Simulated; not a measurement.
# Zn2C: one candidate of a structure search, part 2 of 4

Aim: relax a trial structure of Zn2C and see where it ends.

DFT PBE, scalar-relativistic, plane waves, PAW. The steps go on from the part before.

## 5. Full relaxation

The end of the coarse run is made exact in the group found at a tolerance of 0.06 Å and reduced to its primitive cell. The moments had died out, so spin is switched off.

File input.yaml:

```yaml
crystal:
  lattice:
    - [3.7680453903, 0.0, 0.0]
    - [0.0, 3.7680453903, 0.0]
    - [0.0, 0.0, 5.3714944722]
  atoms:
    - { symbol: Zn, position: [0.5, 0.0, 0.9427194356] }
    - { symbol: Zn, position: [0.0, 0.5, 0.0572805644] }
    - { symbol: C, position: [0.0, 0.0, 0.0] }
basis:
  ecutwfc: 420
kpoints:
  mp_grid: { grid: [10, 10, 8] }
hamiltonian:
  xc: pbe
scf:
  occupations: { method: gaussian, width: 0.02 }
output:
  forces: true
  stress: true
  eigenvalues: true
relax:
  adjacent_minimum: "off"
  f_tol: 0.01
  max_steps: 80
  cell: { stress_tol: 0.05 }
```

The run is started by

```console
dft run input.yaml --threads 1 --pin off --max-ram 2560MiB --backend cpu --events-out ev --progress --plain --runs-dir out
```

Output:

```text
Warning: RAYON_NUM_THREADS=1 ignored (pool sized by the plan → 1); use --threads N
Engine: dft, x86_64-unknown-linux-gnu
Pseudopotentials: kind: paw
Pseudopotential: Zn, paw, valence charge 12, recommended cutoff 420 eV (normal), Zn.paw
Pseudopotential: C, paw, valence charge 4, recommended cutoff 420 eV (normal), C.paw
Functional definition: PBE
  parameter kappa = 0.804
  parameter beta = 0.06672455060314922
  exchange = pbe_x(kappa = kappa, mu = beta*pi^2/3)
  correlation = pbe_c(beta = beta)
Crystal: 3 atoms, lattice volume = 76.265 Å³
Basis set: ecut = 420 eV, 1473 PW (Γ), exchange–correlation on 54×54×72 points (8 copies of the dense FFT grid, shifted against one another)
Bands: 18, of which v1, the nominal top of the filled ones, is band 14 counted from 1 (13 counted from 0)
Symmetry: 8 space group operations
Space group: P-4m2 (ITA 115), of the structure as read, at distance tolerance 4.2e-5 Å
k-points: 105 of 800 (time reversal used)
Non-local potential: Zn, projectors of the file, l = 0: 2, l = 1: 2, l = 2: 3, l = 3: 1
Non-local potential: C, projectors of the file, l = 0: 2, l = 1: 2, l = 2: 1
PAW form: soft (Blöchl's): semilocal exchange-correlation on the pseudo side does not see the compensation charge
PAW one-centre angular grid: Zn, 590 points (default); XC on 64 Gauss nodes
PAW one-centre angular grid: C, 110 points (default); XC on 64 Gauss nodes
Initial density: superposition of atomic densities (neutral atoms: chi_scale 0, normalization atom), corrected by the library's trained network
Initial wavefunctions: pseudopotential atomic-orbital guess
Functional: x = pbe(κ = 0.804, μ = 0.2195149727645171), c = pbe(β = 0.06672455060314922)
SCF iter   1: F=—  HF=-6886.522528 eV  |F-HF|=—  |Δ(HF+E_count)|=         —  Δρ=6.68e-3  dr2=6.66e-2  ethr=1.77e-3  ⟨swp⟩=6.0  Hψ=9901  notcnv=0
preconditioner: auto → LDOS  [insulator: Δε(μ)=0.024 eV  Ē_g=10.574 eV  σ=0.020 eV  W_gap=0.61  n_scr=14 (ndim 8)  ℏωp=22.5 eV  f_vac=0.351  D(μ)=0.93/eV (n_scr^D=2)  ε∞_Penn≈5.5  β→1.0]
SCF iter   2: F=—  HF=-6886.513244 eV  |F-HF|=—  |Δ(HF+E_count)|=   9.28e-3  Δρ=3.55e-3  dr2=1.29e-2  ethr=2.38e-4  ⟨swp⟩=2.2  Hψ=3526  notcnv=0
SCF iter   3: F=—  HF=-6886.512082 eV  |F-HF|=—  |Δ(HF+E_count)|=   1.16e-3  Δρ=8.39e-4  dr2=3.59e-4  ethr=4.61e-5  ⟨swp⟩=2.0  Hψ=3783  notcnv=0
SCF iter   4: F=—  HF=-6886.512063 eV  |F-HF|=—  |Δ(HF+E_count)|=   1.90e-5  Δρ=5.83e-4  dr2=1.43e-4  ethr=1.28e-6  ⟨swp⟩=2.0  Hψ=3761  notcnv=0
SCF iter   5: F=—  HF=-6886.512014 eV  |F-HF|=—  |Δ(HF+E_count)|=   4.81e-5  Δρ=1.32e-4  dr2=8.75e-6  ethr=5.09e-7  ⟨swp⟩=2.0  Hψ=2940  notcnv=0
SCF iter   6: F=—  HF=-6886.512226 eV  |F-HF|=—  |Δ(HF+E_count)|=   2.11e-4  Δρ=3.26e-5  dr2=5.00e-7  ethr=3.12e-8  ⟨swp⟩=2.0  Hψ=3312  notcnv=0
SCF iter   7: F=-6886.512226 eV  HF=-6886.512226 eV  |F-HF|=2.07e-8  |Δ(HF+E_count)|=   5.11e-7  Δρ=4.97e-6  dr2=1.69e-8  ethr=3.57e-10  ⟨swp⟩=6.0  Hψ=9736  notcnv=0
SCF 1 converged in 7 iterations: F = -6886.512226 eV  dr2 = 1.69e-8
relax step   1: F+E_penalty+E_count = -6886.51222620 eV  Δ(F+E_penalty+E_count) = +0.000e0 eV  max|allowed force component| = 1.015e-1 eV/Å  Δτ_max = 0.0000 Å  P = +0.389 GPa  Ω = 76.265 Å³  (7 SCF iters, dr2 threshold 1.00e-7 eV, accepted)
Crystal: 3 atoms, lattice volume = 76.239 Å³
Initial density: handed on by an earlier stage of this run
Initial wavefunctions: those handed on with the density
iter 1 solved again at ethr=5.50e-7 eV; its pass at ethr=3.10e-3 eV (dr2=1.54e-4 eV) is discarded
SCF iter   1: F=—  HF=-6886.514090 eV  |F-HF|=—  |Δ(HF+E_count)|=         —  Δρ=7.12e-4  dr2=1.61e-4  ethr=5.50e-7  ⟨swp⟩=2.1  Hψ=11053  notcnv=0
preconditioner: auto → LDOS  [insulator: Δε(μ)=0.026 eV  Ē_g=10.560 eV  σ=0.020 eV  W_gap=0.63  n_scr=14 (ndim 8)  ℏωp=22.5 eV  f_vac=0.344  D(μ)=0.98/eV (n_scr^D=2)  ε∞_Penn≈5.5  β→1.0]
SCF iter   2: F=—  HF=-6886.514297 eV  |F-HF|=—  |Δ(HF+E_count)|=   2.07e-4  Δρ=3.75e-4  dr2=6.26e-5  ethr=5.50e-7  ⟨swp⟩=2.0  Hψ=3408  notcnv=0
SCF iter   3: F=—  HF=-6886.514282 eV  |F-HF|=—  |Δ(HF+E_count)|=   1.49e-5  Δρ=1.97e-4  dr2=1.63e-5  ethr=2.24e-7  ⟨swp⟩=2.0  Hψ=3319  notcnv=0
SCF iter   4: F=—  HF=-6886.514275 eV  |F-HF|=—  |Δ(HF+E_count)|=   6.88e-6  Δρ=4.82e-5  dr2=1.26e-6  ethr=5.81e-8  ⟨swp⟩=2.0  Hψ=2996  notcnv=0
SCF iter   5: F=-6886.514275 eV  HF=-6886.514275 eV  |F-HF|=1.10e-8  |Δ(HF+E_count)|=   4.32e-8  Δρ=1.52e-5  dr2=9.05e-8  ethr=1.07e-9  ⟨swp⟩=6.0  Hψ=9299  notcnv=0
SCF 2 converged in 5 iterations: F = -6886.514275 eV  dr2 = 9.05e-8
relax step   2: F+E_penalty+E_count = -6886.51427490 eV  Δ(F+E_penalty+E_count) = -2.049e-3 eV  max|allowed force component| = 8.768e-2 eV/Å  Δτ_max = 0.0103 Å  P = +0.260 GPa  Ω = 76.239 Å³  energy of the carried Pulay correction = +1.988e-5 eV  (5 SCF iters, dr2 threshold 3.00e-7 eV, accepted)
Crystal: 3 atoms, lattice volume = 74.868 Å³
Basis set: ecut = 420 eV, 1465 PW (Γ), exchange–correlation on 54×54×72 points (8 copies of the dense FFT grid, shifted against one another)
iter 1 solved again at ethr=4.98e-5 eV; its pass at ethr=3.10e-3 eV (dr2=1.39e-2 eV) is discarded
SCF iter   1: F=—  HF=-6886.519091 eV  |F-HF|=—  |Δ(HF+E_count)|=         —  Δρ=6.02e-3  dr2=1.38e-2  ethr=4.98e-5  ⟨swp⟩=1.8  Hψ=11711  notcnv=0
preconditioner: auto → LDOS  [metal: Δε(μ)=0.014 eV  Ē_g=10.458 eV  σ=0.020 eV  W_gap=0.38  n_scr=14 (ndim 8)  ℏωp=22.7 eV  f_vac=0.328  D(μ)=1.05/eV (n_scr^D=2)  β→1.0]
SCF iter   2: F=—  HF=-6886.519859 eV  |F-HF|=—  |Δ(HF+E_count)|=   7.68e-4  Δρ=3.31e-3  dr2=6.25e-3  ethr=4.93e-5  ⟨swp⟩=2.7  Hψ=3844  notcnv=0
SCF iter   3: F=—  HF=-6886.518412 eV  |F-HF|=—  |Δ(HF+E_count)|=   1.45e-3  Δρ=1.84e-3  dr2=1.48e-3  ethr=2.23e-5  ⟨swp⟩=2.0  Hψ=3698  notcnv=0
SCF iter   4: F=—  HF=-6886.517705 eV  |F-HF|=—  |Δ(HF+E_count)|=   7.06e-4  Δρ=2.43e-4  dr2=5.30e-5  ethr=5.30e-6  ⟨swp⟩=2.0  Hψ=4494  notcnv=0
SCF iter   5: F=—  HF=-6886.517874 eV  |F-HF|=—  |Δ(HF+E_count)|=   1.69e-4  Δρ=5.51e-5  dr2=2.81e-6  ethr=1.89e-7  ⟨swp⟩=3.0  Hψ=3347  notcnv=0
SCF iter   6: F=—  HF=-6886.517877 eV  |F-HF|=—  |Δ(HF+E_count)|=   3.15e-6  Δρ=1.74e-5  dr2=3.84e-7  ethr=1.00e-8  ⟨swp⟩=2.5  Hψ=3172  notcnv=0
SCF iter   7: F=-6886.517877 eV  HF=-6886.517877 eV  |F-HF|=9.22e-9  |Δ(HF+E_count)|=   1.70e-7  Δρ=3.59e-6  dr2=7.63e-9  ethr=1.07e-9  ⟨swp⟩=5.1  Hψ=8418  notcnv=0
SCF 3 converged in 7 iterations: F = -6886.517877 eV  dr2 = 7.63e-9
relax step   3: F+E_penalty+E_count = -6886.51787728 eV  Δ(F+E_penalty+E_count) = -3.602e-3 eV  max|allowed force component| = 2.267e-2 eV/Å  Δτ_max = 0.1007 Å  P = +0.132 GPa  Ω = 74.868 Å³  energy of the carried Pulay correction = +1.069e-3 eV  (7 SCF iters, dr2 threshold 3.00e-7 eV, accepted)
[... from here on, the SCF cycles and remarks between the steps are left out ...]
relax step   4: F+E_penalty+E_count = -6886.51897400 eV  Δ(F+E_penalty+E_count) = -1.097e-3 eV  max|allowed force component| = 2.407e-2 eV/Å  Δτ_max = 0.0240 Å  P = -0.152 GPa  Ω = 75.136 Å³  energy of the carried Pulay correction = +8.626e-4 eV  (6 SCF iters, dr2 threshold 1.71e-7 eV, accepted)
relax step   5: F+E_penalty+E_count = -6886.51938234 eV  Δ(F+E_penalty+E_count) = -4.083e-4 eV  max|allowed force component| = 2.662e-2 eV/Å  Δτ_max = 0.0375 Å  P = -0.091 GPa  Ω = 75.029 Å³  energy of the carried Pulay correction = +9.451e-4 eV  (6 SCF iters, dr2 threshold 7.36e-8 eV, accepted)
relax step   6: F+E_penalty+E_count = -6886.52085667 eV  Δ(F+E_penalty+E_count) = -1.474e-3 eV  max|allowed force component| = 1.207e-2 eV/Å  Δτ_max = 0.0268 Å  P = -0.109 GPa  Ω = 74.014 Å³  energy of the carried Pulay correction = +1.733e-3 eV  (6 SCF iters, dr2 threshold 4.86e-8 eV, accepted)
relax step   7: F+E_penalty+E_count = -6886.52125331 eV  Δ(F+E_penalty+E_count) = -3.966e-4 eV  max|allowed force component| = 4.438e-3 eV/Å  Δτ_max = 0.0006 Å  P = -0.019 GPa  Ω = 73.671 Å³  energy of the carried Pulay correction = +2.001e-3 eV  (6 SCF iters, dr2 threshold 4.41e-8 eV, accepted)
relax step   8: F+E_penalty+E_count = -6886.52220196 eV  Δ(F+E_penalty+E_count) = -9.486e-4 eV  max|allowed force component| = 3.354e-3 eV/Å  Δτ_max = 0.0033 Å  P = +0.060 GPa  Ω = 72.689 Å³  energy of the carried Pulay correction = +2.777e-3 eV  (8 SCF iters, accepted)
relax step   9: F+E_penalty+E_count = -6886.52359419 eV  Δ(F+E_penalty+E_count) = -1.392e-3 eV  max|allowed force component| = 7.717e-3 eV/Å  Δτ_max = 0.0087 Å  P = +0.094 GPa  Ω = 71.116 Å³  energy of the carried Pulay correction = +4.042e-3 eV  (7 SCF iters, dr2 threshold 2.48e-8 eV, accepted)
relax step  10: F+E_penalty+E_count = -6886.52362500 eV  Δ(F+E_penalty+E_count) = -3.081e-5 eV  max|allowed force component| = 4.073e-3 eV/Å  Δτ_max = 0.0011 Å  P = +0.027 GPa  Ω = 71.121 Å³  energy of the carried Pulay correction = +4.038e-3 eV  (4 SCF iters, dr2 threshold 4.49e-8 eV, accepted)
relax step  11: F+E_penalty+E_count = -6886.52085960 eV  Δ(F+E_penalty+E_count) = +2.765e-3 eV  max|allowed force component| = 4.108e-3 eV/Å  Δτ_max = 0.0000 Å  P = -0.017 GPa  Ω = 71.121 Å³  stress off target by 6.67e-2 GPa  SCF on the basis re-selected at this cell (its energy is not comparable with the rows above)  (7 SCF iters)
relax step  12: F+E_penalty+E_count = -6886.52188577 eV  Δ(F+E_penalty+E_count) = -1.026e-3 eV  max|allowed force component| = 1.391e-3 eV/Å  Δτ_max = 0.0078 Å  P = -0.019 GPa  Ω = 70.281 Å³  energy of the carried Pulay correction = +6.895e-4 eV  (6 SCF iters, dr2 threshold 1.11e-8 eV, accepted)
relax step  13: F+E_penalty+E_count = -6886.52358533 eV  Δ(F+E_penalty+E_count) = -1.700e-3 eV  max|allowed force component| = 2.334e-3 eV/Å  Δτ_max = 0.0147 Å  P = +0.013 GPa  Ω = 68.491 Å³  energy of the carried Pulay correction = +2.114e-3 eV  (8 SCF iters, accepted)
iter 1 solved again at ethr=3.73e-8 eV; its pass at ethr=3.10e-3 eV (dr2=1.04e-5 eV) is discarded
SCF iter   1: F=—  HF=-6886.521633 eV  |F-HF|=—  |Δ(HF+E_count)|=         —  Δρ=9.85e-5  dr2=1.39e-6  ethr=3.73e-8  ⟨swp⟩=3.1  Hψ=14694  notcnv=0
preconditioner: auto → none  [insulator: Δε(μ)=0.033 eV  Ē_g=10.520 eV  σ=0.020 eV  W_gap=0.73  n_scr=14 (ndim 8)  ℏωp=23.7 eV  f_vac=0.281  D(μ)=0.50/eV (n_scr^D=0)  ε∞_Penn≈6.1]
SCF iter   2: F=—  HF=-6886.521799 eV  |F-HF|=—  |Δ(HF+E_count)|=   1.66e-4  Δρ=8.27e-5  dr2=2.26e-6  ethr=4.98e-9  ⟨swp⟩=2.0  Hψ=3361  notcnv=0
SCF iter   3: F=—  HF=-6886.521800 eV  |F-HF|=—  |Δ(HF+E_count)|=   1.54e-6  Δρ=3.74e-5  dr2=9.64e-7  ethr=4.98e-9  ⟨swp⟩=2.0  Hψ=3358  notcnv=0
SCF iter   4: F=—  HF=-6886.521800 eV  |F-HF|=—  |Δ(HF+E_count)|=   1.96e-8  Δρ=6.05e-6  dr2=2.29e-8  ethr=3.44e-9  ⟨swp⟩=2.0  Hψ=3345  notcnv=0
SCF iter   5: F=—  HF=-6886.521800 eV  |F-HF|=—  |Δ(HF+E_count)|=  3.34e-10  Δρ=3.10e-6  dr2=1.58e-9  ethr=8.18e-11  ⟨swp⟩=2.8  Hψ=3349  notcnv=0
SCF iter   6: F=—  HF=-6886.521800 eV  |F-HF|=—  |Δ(HF+E_count)|=   7.88e-9  Δρ=6.25e-7  dr2=9.43e-11  ethr=5.63e-12  ⟨swp⟩=2.0  Hψ=3363  notcnv=0
SCF iter   7: F=-6886.521800 eV  HF=-6886.521800 eV  |F-HF|=7.28e-12  |Δ(HF+E_count)|=  3.13e-10  Δρ=9.16e-8  dr2=1.43e-12  ethr=1.00e-12  ⟨swp⟩=5.9  Hψ=9019  notcnv=0
SCF 14 converged in 7 iterations: F = -6886.521800 eV  dr2 = 1.43e-12
relax step  14: F+E_penalty+E_count = -6886.52180029 eV  Δ(F+E_penalty+E_count) = +1.785e-3 eV  max|allowed force component| = 2.357e-3 eV/Å  Δτ_max = 0.0000 Å  P = -0.002 GPa  Ω = 68.491 Å³  stress off target by 3.04e-2 GPa  SCF on the basis re-selected at this cell (its energy is not comparable with the rows above)  (7 SCF iters)
basis re-selected at this cell: Δ(F+E_penalty+E_count) = +1.785e-3 eV, ΔP = -0.015 GPa vs the last step (what re-selecting the basis moved, of the pressure what is left beyond the Pulay correction that the steps carried, after the strain that the cell walked since its last selection, with what the two solves' SCF thresholds leave and, on support functions, any second-order correction that the steps lacked; it is no measure of the basis error at this ecutwfc). This SCF's stress stands 3.04e-2 GPa from its target on what of the cell is left free (relax.cell.stress_tol is 5.00e-2 GPa) and its largest allowed force component is 2.36e-3 eV/Å (relax.f_tol is 1.00e-2 eV/Å): within both
SCF converged after 7 iterations
Free energy (F): -6886.521800 eV
Harris-Foulkes:  -6886.521800 eV  (|F-HF|=7.28e-12)
Internal energy: -6886.521699 eV  (E = F + TS)
E sigma→0 (E₀):  -6886.521750 eV
Entropy (-TS):   -0.000101 eV (-0.034 meV/atom)
Fermi energy:    3.624820 eV
--- Per-component energies (eV) ---
  E_band       = -77.637149
  E_kinetic    = 346.809594
  E_local      = -4798.186222  (includes V_loc(G=0)·N_el)
  E_nonlocal   = 1245.633292
  E_hartree    = 2037.146496
  E_xc         = -321.748346
  E_vxc        = -162.244425  (∫ρ·V_xc dr)
  E_paw        = -3745.235025  (= ΣΔE_a)
  E_vpaw       = -783.941715  (= ΣTr[D̂ρ^β])
  E_aug_tail   = -0.000668  (compensation charges beyond the density's cutoff)
  E_ewald      = -1650.940819
  E_smearing   = -0.000101  (= −TS)
  E_closure    = 0.000000  (closes the sum)
  Σ components = -6886.521800   (vs F -6886.521800, Δ=0.00e0)
--- Forces (eV/Å), atoms counted from 1 ---
  atom   1  Zn    -0.00000000     0.00000000    -0.00235697
  atom   2  Zn    -0.00000000     0.00000000     0.00235697
  atom   3  C      0.00000000    -0.00000000    -0.00000000
  max |Σ_I F_I| component: 3.33e-16 eV/Å
--- Stress (GPa, compression-positive) ---
        0.011680       0.000000       0.000000
        0.000000       0.011680       0.000000
        0.000000       0.000000      -0.030373
  P = ⅓ Tr σ = -0.0023 GPa (-0.023 kbar)
--- Band table (eV; the first three rows and the last of 105) ---
  k-point 0: bands = ["-8.5738", "-3.8149", "-3.7777", "-3.4896", "-3.4782", "-3.4782", "-3.3325", "-3.3325", "-3.2299", "-2.9561", "-2.8722", "1.4200", "1.4200", "1.9308", "4.4123", "7.7553", "7.9019", "9.9327"]
  k-point 1: bands = ["-8.5691", "-3.8148", "-3.7768", "-3.4891", "-3.4786", "-3.4786", "-3.3331", "-3.3331", "-3.2296", "-2.9401", "-2.8722", "1.4255", "1.4255", "1.7352", "4.5801", "7.7208", "7.9939", "10.0591"]
  k-point 2: bands = ["-8.5578", "-3.8146", "-3.7747", "-3.4878", "-3.4795", "-3.4795", "-3.3346", "-3.3346", "-3.2288", "-2.8993", "-2.8724", "1.3411", "1.4386", "1.4386", "4.9061", "7.6321", "8.1817", "10.4457"]
  k-point 104: bands = ["-6.5870", "-4.5964", "-4.5964", "-3.6117", "-3.4518", "-3.4518", "-3.4293", "-3.3149", "-3.2124", "-3.2124", "-2.8564", "0.3176", "0.3176", "3.1379", "3.6543", "6.9717", "6.9717", "9.1156"]
--- Relaxed structure (12 steps of the walk, 12 accepted, 2 SCFs on fresh bases) ---
  F+E_penalty+E_count = -6886.52180029 eV   max|allowed force component| = 2.357e-3 eV/Å   (the final SCF, on the basis selected at the relaxed cell)
  cell:  # Å, volume = 68.4911 Å³
    - [3.7620570396555735, 0.0, 2.395753799074021e-32]
    - [0.0, 3.7620570396555735, 0.0]
    - [3.415239721263995e-32, 0.0, 4.83930887084496]
  atoms:
    - { symbol: Zn, position: [0.5, 0.0, 0.9219859908053302] }
    - { symbol: Zn, position: [5.490299437266722e-33, 0.5, 0.07801400919466997] }
    - { symbol: C, position: [3.6630391901081324e-33, 0.0, -2.0184367276123223e-19] }
```

It took 4.7 min on 1 thread of Intel Xeon at 2.50GHz (Skylake/Cascade Lake), shared host; peak memory 0.5 GiB.

Step by step:

```csv
step,energy from step 1 (eV/cell),largest force component (eV/Å),pressure (GPa),volume (Å³)
1,0.0000,0.1015,0.39,76.27
2,-0.0020,0.0877,0.26,76.24
3,-0.0057,0.0227,0.13,74.87
4,-0.0067,0.0241,-0.15,75.14
5,-0.0072,0.0266,-0.09,75.03
6,-0.0086,0.0121,-0.11,74.01
7,-0.0090,0.0044,-0.02,73.67
8,-0.0100,0.0034,0.06,72.69
9,-0.0114,0.0077,0.09,71.12
10,-0.0114,0.0041,0.03,71.12
11,-0.0086,0.0041,-0.02,71.12
12,-0.0097,0.0014,-0.02,70.28
13,-0.0114,0.0023,0.01,68.49
14,-0.0096,0.0024,0.00,68.49
```

Step 1 is the start. Steps 11, 14 each repeat the geometry before them on a plane-wave basis chosen anew, so the energy can jump there without any move.

|  | before | after | change |
| --- | --- | --- | --- |
| a (Å) | 3.768 | 3.762 | -0.2 % |
| b (Å) | 3.768 | 3.762 | -0.2 % |
| c (Å) | 5.371 | 4.839 | -9.9 % |
| volume (Å³/atom) | 25.42 | 22.83 | -10.2 % |
| shortest distance (Å) | 1.909 | 1.919 | +0.5 % |
| space group (0.01 Å) | P-4m2 | P-4m2 | same |

Forces and stress were held to the start's 8 operations: a distortion of lower symmetry was not tested.

## 6. Changed: dispersion d4, chi_scale 0.0

File input.yaml:

```yaml
crystal:
  lattice:
    - [3.7620570397, 0.0, 0.0]
    - [0.0, 3.7620570397, 0.0]
    - [0.0, 0.0, 4.8393088708]
  atoms:
    - { symbol: Zn, position: [0.5, 0.0, 0.9219859908] }
    - { symbol: Zn, position: [0.0, 0.5, 0.0780140092] }
    - { symbol: C, position: [0.0, 0.0, 0.0] }
basis:
  ecutwfc: 420
kpoints:
  mp_grid: { grid: [10, 10, 8] }
hamiltonian:
  xc: pbe
  dispersion: d4
scf:
  occupations: { method: gaussian, width: 0.02 }
  initial_density: { chi_scale: 0.0 }
output:
  forces: true
  eigenvalues: true
  stress: true
```

The run is started by

```console
dft run input.yaml --threads 1 --pin off --max-ram 2560MiB --backend cpu --events-out ev --progress --plain --runs-dir out
```

Output, cut to the lines that bear on the results:

```text
Warning: RAYON_NUM_THREADS=1 ignored (pool sized by the plan → 1); use --threads N
[...]
[... 4 set-up lines as earlier in the session ...]
[...]
Crystal: 3 atoms, lattice volume = 68.491 Å³
[...]
  atom   3  C      0.00000000     0.00000000     0.00000000
[...]
--- Stress (GPa, compression-positive) ---
       -1.223201       0.000000       0.000000
        0.000000      -1.223201       0.000000
        0.000000       0.000000      -1.196067
  P = ⅓ Tr σ = -1.2142 GPa (-12.142 kbar)
--- Band table (eV; the first three rows and the last of 105) ---
  k-point 0: bands = ["-8.5738", "-3.8149", "-3.7777", "-3.4895", "-3.4781", "-3.4781", "-3.3325", "-3.3325", "-3.2298", "-2.9561", "-2.8721", "1.4199", "1.4199", "1.9309", "4.4123", "7.7553", "7.9019", "9.9326"]
[...]
```

Wall time 22 s (1 thread of Intel Xeon at 2.50GHz (Skylake/Cascade Lake), shared host); peak memory 0.43 GiB.

| run | ending | energy change | pressure (GPa) | gap (eV) | force (eV/Å) | cycles | time |
| --- | --- | --- | --- | --- | --- | --- | --- |
| step 5 | converged | 0 | 0.0 | 0.00 | 0.00 | - | 4.7 min |
| variant | converged | -165.6 meV/atom (offset of the dispersion model) | -1.2 | 0.00 | 0.02 | 8 | 22 s |

Changing the dispersion term and start moves the energy by -165.6 meV/atom, and the pressure goes from 0.0 to -1.2 GPa. The dispersion term adds attraction between atoms and pulls the pressure down.

[end of part 2 of 4]
